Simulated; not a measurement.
**CaTiN2: what a guessed cell relaxes into**

Where does this trial cell of CaTiN2 go when cell and atoms are let free?

Method: DFT PBE, scalar-relativistic, plane waves, PAW.

### 1 The starting structure

It takes space group P6/mmm (No. 191, hexagonal). The conventional cell has a = 4.086 Å, b = 4.086 Å, c = 4.804 Å, α = 90.00°, β = 90.00°, γ = 120.00°. Around Ca (site symmetry 6/mmm) lie 2 Ti at 2.40 Å. Ti (site symmetry 6/mmm) has 6 N at 2.36 Å and 2 Ca at 2.40 Å as nearest neighbours. Around N (site symmetry -6m2) lie 3 N at 2.36 Å and 3 Ti at 2.36 Å.

As a file:

```cif
data_structure
_symmetry_space_group_name_H-M 'P6/mmm'
_symmetry_Int_Tables_number 191
_cell_length_a 4.0856
_cell_length_b 4.0856
_cell_length_c 4.8042
_cell_angle_alpha 90.000
_cell_angle_beta 90.000
_cell_angle_gamma 120.000
_cell_volume 69.45
loop_
_atom_site_label
_atom_site_type_symbol
_atom_site_symmetry_multiplicity
_atom_site_Wyckoff_symbol
_atom_site_fract_x
_atom_site_fract_y
_atom_site_fract_z
_atom_site_occupancy
Ca1 Ca 1 a 0.00000 0.00000 0.00000 1
Ti1 Ti 1 b 0.00000 0.00000 0.50000 1
N1 N 2 d 0.33333 0.66667 0.50000 1
```

The cell is invented: random cell by space group and Wyckoff sites (P6/mmm, No. 191). Lengths come from tabulated atomic sizes and are only a guess.

### 2 The guess as it stands, on a coarse mesh

Input file input.yaml:

```yaml
crystal:
  lattice:
    - [4.08556147, 0.0, 0.0]
    - [-2.04278074, 3.53820002, 0.0]
    - [0.0, 0.0, 4.80422175]
  atoms:
    - { symbol: Ca, position: [0.0, 0.0, 0.0] }
    - { symbol: Ti, position: [0.0, 0.0, 0.5], spin: 1.0 }
    - { symbol: "N", position: [0.33333333, 0.66666667, 0.5] }
    - { symbol: "N", position: [0.66666667, 0.33333333, 0.5] }
basis:
  ecutwfc: 420
kpoints:
  mp_grid: { grid: [6, 6, 4] }
hamiltonian:
  xc: pbe
scf:
  occupations: { method: gaussian, width: 0.1 }
  lower_state_search: "off"
output:
  forces: true
  stress: true
  eigenvalues: true
  populations: true
magnetization:
  spin_polarized: true
```

Run with:

```
$ dft run input.yaml --threads 1 --pin off --max-ram 2560MiB --backend cpu --events-out ev --progress --plain --runs-dir out
```

Output (excerpt; [...] marks lines left out):

```text
[...]
SCF converged after 48 iterations
Magnetization: 0.3047 μB (16.1523 up, 15.8477 down)
Absolute magnetization: 0.4064 μB (∫|ρ↑−ρ↓|, with the PAW one-centre terms)
Spin contamination: 0.0181 ħ² per cell (⟨S²⟩ above its minimum at these occupations)
Per-site moments (μB) at R_I (Å): [(0.06059759146435714, 0.9908707359375001), (0.18745205464229858, 0.9730050057396478), (-0.02184877769791526, 0.9730050057396478), (-0.021848777697915284, 0.9730050057396478)]
Free energy (F): -5079.379681 eV
[...]
E sigma→0 (E₀):  -5079.366333 eV
Entropy (-TS):   -0.026696 eV (-6.674 meV/atom)
Fermi energy:    7.839778 eV
[...]
--- Forces (eV/Å), atoms counted from 1 ---
  atom   1  Ca     0.00000000     0.00000000     0.00000000
  atom   2  Ti     0.00000000    -0.00000000     0.00000000
  atom   3  N      0.00000000     0.00000000     0.00000000
  atom   4  N      0.00000000    -0.00000000     0.00000000
[...]
--- Stress (GPa, compression-positive) ---
      -21.497253      -0.000000       0.000000
       -0.000000     -21.497253       0.000000
        0.000000       0.000000      18.472235
  P = ⅓ Tr σ = -8.1741 GPa (-81.741 kbar)
--- Band table (eV; the first three rows and the last of 42) ---
[... band rows left out ...]
[...]
--- Löwdin populations: 4 sites ---
  site symbol       q [e]    m [muB]
     0     Ca      8.3778     0.0069
     1     Ti     11.5065     0.2865
     2      N      5.7497    -0.0261
     3      N      5.7497    -0.0261
  spilling = 0.019261 (of n_electrons = 32.000000)
```

Run time: 94 s. Hardware: 1 thread of Intel Xeon at 2.50GHz (Skylake/Cascade Lake), shared host; peak memory 0.46 GiB.

By site:

```csv
atom,moment in the atom's sphere (μB),Löwdin electrons
Ca1,0.06,8.38
Ti2,0.19,11.51
N3,-0.02,5.75
N4,-0.02,5.75
```

The Löwdin counts miss 0.62 of the 32 electrons, which the atomic orbitals do not span, so they are no charges.

The probe gives pressure -8.2 GPa, largest force 0.00 eV/Å, gap on this mesh none (metal). A guess like this is first relaxed loosely on the coarse mesh.

(Continued in part 2 of 4.)
